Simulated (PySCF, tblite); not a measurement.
**C3H11GeSi radical: geometry, infrared bands and EPR parameters**

What infrared bands and EPR parameters should C3H11GeSi radical (`[CH3][GeH2][C@@H](C)[SiH2]`) show?

The runs use tblite 0.8.0 and PySCF 2.14.0, with density-fitted response routines of our own; the level of theory stands in each step. All values are computed, except where a source is named. Atoms are numbered from 0 throughout.

**1. The starting structure**

16 atoms, charge 0, multiplicity 2; geometry from: force field or distance geometry start.

Bonds of the start (Å): C0–Ge1 1.92, Ge1–C2 1.96, C2–C3 1.49, C2–Si4 1.81, C0–H5 1.11, C0–H6 1.12, C0–H7 1.11, Ge1–H8 1.55, Ge1–H9 1.55, C2–H10 1.10, C3–H11 1.12, C3–H12 1.14, C3–H13 1.10, Si4–H14 1.42, Si4–H15 1.42.

**2. Geometry optimisation with GFN2-xTB**

What the job is given:

```
{"job": {"kind": "relax", "xc": "GFN2-xTB", "basis": "xTB"}, "charge": 0, "multiplicity": 2}
C     -2.000300    -0.558100    -0.271200
Ge    -0.602300    -0.602400     1.050700
C      0.982900     0.321000     0.365200
C      1.681100    -0.585900    -0.593200
Si     0.397600     1.888400    -0.333600
H     -2.493000     0.440300    -0.313800
H     -2.830900    -1.275400    -0.045300
H     -1.622800    -0.764300    -1.295800
H     -1.039100     0.186500     2.306100
H     -0.240400    -2.061200     1.417700
H      1.630900     0.503800     1.240600
H      0.967000    -1.115600    -1.276600
H      2.124200    -1.421500     0.036800
H      2.452100    -0.072900    -1.180900
H     -0.251300     2.839500     0.505300
H      0.836600     2.286800    -1.623400
```

Run with:

```console
$ OMP_NUM_THREADS=1 python probes_run.py task.json out
```

The driver reads the jobs from task.json and runs them one after another.

Standard output:

```text
step      E/eV     max force
  0    -423.98857    1.825
  1    -424.17281    0.738
  2    -424.23113    0.589
  3    -424.26650    0.561
  4    -424.30290    0.375
  5    -424.32549    0.430
  6    -424.34663    0.466
  7    -424.37131    0.410
  8    -424.39699    0.453
  9    -424.41725    0.398
 10    -424.43090    0.298
 11    -424.44054    0.269
 12    -424.44800    0.268
 13    -424.45369    0.204
 14    -424.45812    0.202
 15    -424.46260    0.229
 16    -424.46759    0.220
 17    -424.47215    0.187
 18    -424.47557    0.122
 19    -424.47837    0.157
 20    -424.48143    0.164
 21    -424.48444    0.164
 22    -424.48667    0.108
 23    -424.48832    0.106
 24    -424.49013    0.122
 25    -424.49269    0.173
 26    -424.49580    0.193
 27    -424.49871    0.136
 28    -424.50096    0.121
 29    -424.50300    0.111
 30    -424.50519    0.112
 31    -424.50715    0.094
 32    -424.50866    0.102
 33    -424.50986    0.091
 34    -424.51096    0.070
 35    -424.51189    0.070
 36    -424.51255    0.061
 37    -424.51304    0.072
 38    -424.51363    0.082
 39    -424.51452    0.093
 40    -424.51542    0.064
 41    -424.51605    0.049
 42    -424.51640    0.044
 43    -424.51668    0.057
 44    -424.51698    0.049
 45    -424.51724    0.034
 46    -424.51742    0.034
 47    -424.51759    0.032
 48    -424.51780    0.043
 49    -424.51811    0.059
 50    -424.51852    0.062
 51    -424.51901    0.076
 52    -424.51956    0.074
 53    -424.52020    0.060
 54    -424.52095    0.078
 55    -424.52174    0.073
 56    -424.52242    0.054
 57    -424.52295    0.046
 58    -424.52338    0.054
 59    -424.52378    0.062
 60    -424.52419    0.056
 61    -424.52452    0.037
 62    -424.52472    0.027
 63    -424.52486    0.033
 64    -424.52501    0.031
 65    -424.52523    0.044
 66    -424.52550    0.051
 67    -424.52579    0.047
 68    -424.52608    0.043
 69    -424.52634    0.044
 70    -424.52677    0.060
 71    -424.52723    0.063
 72    -424.52756    0.046
 73    -424.52775    0.032
 74    -424.52792    0.035
 75    -424.52818    0.049
 76    -424.52854    0.058
 77    -424.52892    0.048
 78    -424.52921    0.028
 79    -424.52938    0.025
 80    -424.52949    0.045
 81    -424.52962    0.029
 82    -424.52982    0.032
 83    -424.53003    0.042
 84    -424.53020    0.036
 85    -424.53036    0.034
 86    -424.53055    0.031
 87    -424.53083    0.048
 88    -424.53118    0.060
 89    -424.53150    0.043
 90    -424.53172    0.041
 91    -424.53192    0.036
 92    -424.53220    0.065
 93    -424.53262    0.088
 94    -424.53312    0.094
 95    -424.53343    0.057
 96    -424.53372    0.024
 97    -424.53378    0.021
 98    -424.53386    0.027
 99    -424.53396    0.025
100    -424.53406    0.024
101    -424.53416    0.028
102    -424.53423    0.026
103    -424.53428    0.018
104    -424.53431    0.014
105    -424.53435    0.011
106    -424.53438    0.019
107    -424.53443    0.024
108    -424.53449    0.019
109    -424.53454    0.014
110    -424.53458    0.012
111    -424.53460    0.011
112    -424.53462    0.013
113    -424.53464    0.010
```

Along the way: (not every step is listed)

```csv
step,energy from step 0 (eV),largest force (eV/Å)
0,0.0000,1.8246
1,-0.1842,0.7383
2,-0.2426,0.5886
3,-0.2779,0.5615
4,-0.3143,0.3748
5,-0.3369,0.4302
6,-0.3581,0.4661
7,-0.3827,0.4098
8,-0.4084,0.4529
18,-0.4870,0.1219
28,-0.5124,0.1211
38,-0.5251,0.0816
48,-0.5292,0.0434
58,-0.5348,0.0544
68,-0.5375,0.0431
78,-0.5406,0.0279
88,-0.5426,0.0604
98,-0.5453,0.0268
108,-0.5459,0.0192
109,-0.5460,0.0137
110,-0.5460,0.0122
111,-0.5460,0.0114
112,-0.5461,0.0127
113,-0.5461,0.0100
```

Close pairs (by a distance rule), those that changed most:

```csv
bond,before (Å),after (Å),change (Å)
C2–Si4,1.813,1.903,+0.089
Si4–H15,1.420,1.466,+0.047
C3–H12,1.136,1.091,-0.046
C0–Ge1,1.925,1.967,+0.043
Si4–H14,1.425,1.464,+0.040
Ge1–H8,1.546,1.510,-0.035
C0–H6,1.120,1.086,-0.034
Ge1–H9,1.547,1.514,-0.033
```

The end geometry stands in the next job.

**3. Infrared spectrum with GFN2-xTB**

What the job is given:

```
{"job": {"kind": "ir", "xc": "GFN2-xTB", "basis": "xTB"}, "charge": 0, "multiplicity": 2}
C     -2.084190    -0.809150    -0.239167
Ge    -0.662512    -0.525126     1.090862
C      0.943477     0.329309     0.291551
C      1.601367    -0.569548    -0.747343
Si     0.422681     2.017243    -0.414998
H     -2.393805     0.138088    -0.673708
H     -2.953095    -1.274776     0.216851
H     -1.743952    -1.455814    -1.043402
H     -1.197571     0.339449     2.207775
H     -0.302981    -1.844895     1.740663
H      1.660162     0.519997     1.097074
H      0.909565    -0.792465    -1.559002
H      1.911541    -1.515237    -0.300804
H      2.483419    -0.095066    -1.177777
H     -0.133978     2.885474     0.624599
H      1.532273     2.661462    -1.124584
```

Standard output:

```text
mode    cm-1     km/mol
  1      47.0      0.57
  2     109.3      0.32
  3     116.5      0.20
  4     128.0      0.37
  5     152.4      0.55
  6     218.4      0.16
  7     225.4      1.48
  8     304.9      3.66
  9     400.4     38.17
 10     468.0      9.87
 11     527.4     42.69
 12     574.8      4.41
 13     592.6     30.75
 14     602.2     28.57
 15     665.1    311.05
 16     727.9     17.66
 17     751.0    366.41
 18     806.0    187.25
 19     821.9     73.19
 20     850.4    150.96
 21     982.9      9.75
 22    1029.9      2.64
 23    1079.3     15.66
 24    1115.0     11.20
 25    1258.6      5.39
 26    1331.6      7.69
 27    1420.5      1.12
 28    1463.6      0.17
 29    1470.1      0.48
 30    1503.6      2.04
 31    1511.1      2.55
 32    1884.0    373.24
 33    1955.2    536.54
 34    2216.5    199.12
 35    2239.0    532.41
 36    2888.3     47.17
 37    2982.1     45.25
 38    2993.8     53.42
 39    3007.1     16.52
 40    3011.6     33.80
 41    3018.9     35.67
 42    3025.3     22.33
```

Which atoms move in the most intense modes:

```csv
cm⁻¹,km/mol,atoms
665,311.1,"H8 29 %, H9 26 %, C2 11 %"
751,366.4,"H14 23 %, H15 20 %, Si4 18 %, C2 17 %"
806,187.2,"H6 34 %, C0 14 %, H7 13 %, H8 12 %"
850,151.0,"H8 48 %, H9 45 %"
1884,373.2,"H9 70 %, H8 29 %"
1955,536.5,"H8 69 %, H9 29 %"
2216,199.1,"H15 74 %, H14 24 %"
2239,532.4,"H14 72 %, H15 23 %"
```

**4. g tensor and hyperfine couplings: B3LYP/def2-TZVP-core+pcH-1**

Settings changed since step 3:

```diff
@@ -1,2 +1,2 @@
-{"job": {"kind": "ir", "xc": "GFN2-xTB", "basis": "xTB"}, "charge": 0, "multiplicity": 2}
+{"job": {"kind": "epr", "basis": "pcH-1"}, "charge": 0, "multiplicity": 2}
 C     -2.084190    -0.809150    -0.239167
```

Level: UKS B3LYP, def2-TZVP-core on Ge, pcH-1 on C H Si, non-relativistic, mean-field spin-orbit, GIAO.

Standard output:

```text
UKS, coarse grid
  cycle   1  E = -2487.35511144  |g| = 1.36e+00
  cycle   2  E = -2487.26568886  |g| = 9.69e-01
  cycle   3  E = -2487.43074722  |g| = 3.89e-01
  cycle   4  E = -2487.47308365  |g| = 6.38e-02
  cycle   5  E = -2487.47499651  |g| = 1.82e-02
  cycle   6  E = -2487.47514240  |g| = 3.72e-03
  cycle   7  E = -2487.47514903  |g| = 8.73e-04
UKS, final grid
  cycle   1  E = -2487.47524462  |g| = 9.79e-04
  cycle   2  E = -2487.47524427  |g| = 1.32e-03
  cycle   3  E = -2487.47524502  |g| = 6.52e-05
  cycle   4  E = -2487.47524502  |g| = 4.19e-05
  cycle   5  E = -2487.47524502  |g| = 9.23e-06
E = -2487.47524502 Eh   <S^2> = 0.7514 (exact 0.7500)
g shifts (ppm)      1          2          3
  rmc          -126       -126       -126
  gc             15         24         20
  oz_so         127       1875       2212
  total          15       1772       2105
hyperfine (MHz)  atom isotope    a_iso     a_fc   dipolar eigenvalues
    0   13C       3.75       3.76     -0.88     -0.49      1.37
    1  73Ge      -2.65      -2.66     -0.31      0.10      0.21
    2   13C      16.75      16.71     -4.19     -4.06      8.25
    3   13C       2.09       2.09     -0.57     -0.45      1.02
    4  29Si    -446.40    -447.39   -173.80     86.61     87.20
    5    1H       2.83       2.83     -3.38     -2.04      5.42
    6    1H       1.22       1.22     -0.98     -0.81      1.79
    7    1H      -0.03      -0.03     -1.41     -1.15      2.56
    8    1H       0.13       0.12     -1.45     -1.25      2.71
    9    1H      -0.98      -0.98     -0.87     -0.69      1.56
   10    1H      58.47      58.47     -4.56      0.95      3.61
   11    1H      -0.09      -0.09     -2.79     -2.04      4.82
   12    1H      -1.53      -1.53     -1.44     -0.88      2.32
   13    1H      -0.39      -0.39     -1.97     -1.56      3.54
   14    1H      33.94      33.91     -9.86      1.18      8.68
   15    1H      42.71      42.68     -9.80      1.26      8.54
```

Run time: 76 s. Hardware: 1 thread of AMD EPYC 9B45, shared host; peak memory 1.3 GiB.

Principal g values 2.00233, 2.00409, 2.00442; g(iso) = 2.00362, against 2.00232 for a free electron.

Mean a(iso) over the nuclei that a row names, and the largest dipolar term of the row (other rows stand at the frozen geometry):

```csv
nuclei,isotope,a(iso) (MHz),"a(iso) (G, at g = 2.0023)",largest dipolar term (MHz)
Si4,29Si,-446.4,-159.3,-173.8
H10,1H,58.5,20.9,-4.6
"H14, H15",1H,38.3,13.7,-9.9
C2,13C,16.8,6.0,8.2
C0,13C,3.8,1.3,1.4
Ge1,73Ge,-2.6,-0.9,-0.3
C3,13C,2.1,0.7,1.0
"H5, H6, H7",1H,1.3,0.5,5.4
H9,1H,-1.0,-0.3,1.6
"H11, H12, H13",1H,-0.7,-0.2,4.8
H8,1H,0.1,0.0,2.7
```

Mulliken spin populations:

C0 0.00; Ge1 -0.01; C2 0.00; C3 0.00; Si4 0.98; H5 0.00; H6 0.00; H7 0.00; H8 0.00; H9 0.00; H10 0.02; H11 0.00; H12 0.00; H13 0.00; H14 0.00; H15 0.01

In first order the couplings over 0.8 MHz of 1H give 48 distinct lines over 50.0 G, if the averaged nuclei exchange fast; the same motion can average rows kept apart here too.

Orbitals, density, ELF and potential are computed afterwards from the orbital file.

ELF in a plane through or near 5 of the atoms.

Ten even steps from '0' (0.00) to '9' (1.00):
```
0000000000000000000000000000
0000000000000000000000000000
0000000000010000000000000000
0000000001353100000000000000
0000000002676310000000000000
0000267633687641000000000000
0001799991215750002100000000
0002899991753740058621100000
0001699983136410278758972000
0000000001343100462289995000
0000000000111000362289994000
0000017996466200268744530000
0000069998599730047720000000
0000039996477520001100000000
0000001321121100000000000000
0000000000000000000000000000
0000000000000000000000000000
0000000000000000000000000000
0000000000000000000000000000
0000000000000000000000000000
```
The map spans 11.6 Å across and 10.7 Å up, centred on the molecule. Atoms in the plane (x, y in Å): C0 (2.1, 0.1), Si4 (-1.4, 1.5), H6 (3.2, 0.1), H13 (-2.4, -1.4), H15 (-2.8, 1.5).

On the surface of density 0.002 e/bohr³ the electrostatic potential runs from -0.13 to 0.76 V.

The spin density lies nearest to Si4 65 %; H14, H15 about 10 % each.

**5. Results**

| quantity | value |
| --- | --- |
| strongest single infrared mode (GFN2-xTB) | 1955 cm⁻¹, 537 km/mol |
| zero-point energy (GFN2-xTB) | 75.0 kcal/mol |
| g(iso) (B3LYP) | 2.00362 |
| ⟨S²⟩ | 0.751 (exact 0.75) |
| largest a(iso) (averaged by class) | 29Si on Si4, -446.4 MHz |
| potential on the surface of density 0.002 e/bohr³, 1st and 99th percentile | -0.13 V and 0.76 V |

Relaxing lowered the energy by 0.546 eV in 113 steps; the close pair that moved most is C2–Si4, from 1.813 to 1.903 Å. All 42 modes are real, so the xTB geometry is a minimum. The strongest single mode, at 1955 cm⁻¹, moves mainly H8. Unscaled tight-binding wavenumbers are off by several per cent, some by more. Its intensities can rank the bands wrongly. Si4 carries the largest spin population, 0.98 e. The isotropic g lies 1.3 ppt above the free-electron value. The hyperfine terms hold no scalar relativity, which the heavier nuclei need. These values are for one conformer; the search (at its own cheap level) found 2 more, at 0.59, 0.71 kcal/mol, and measured spectra average over such forms.
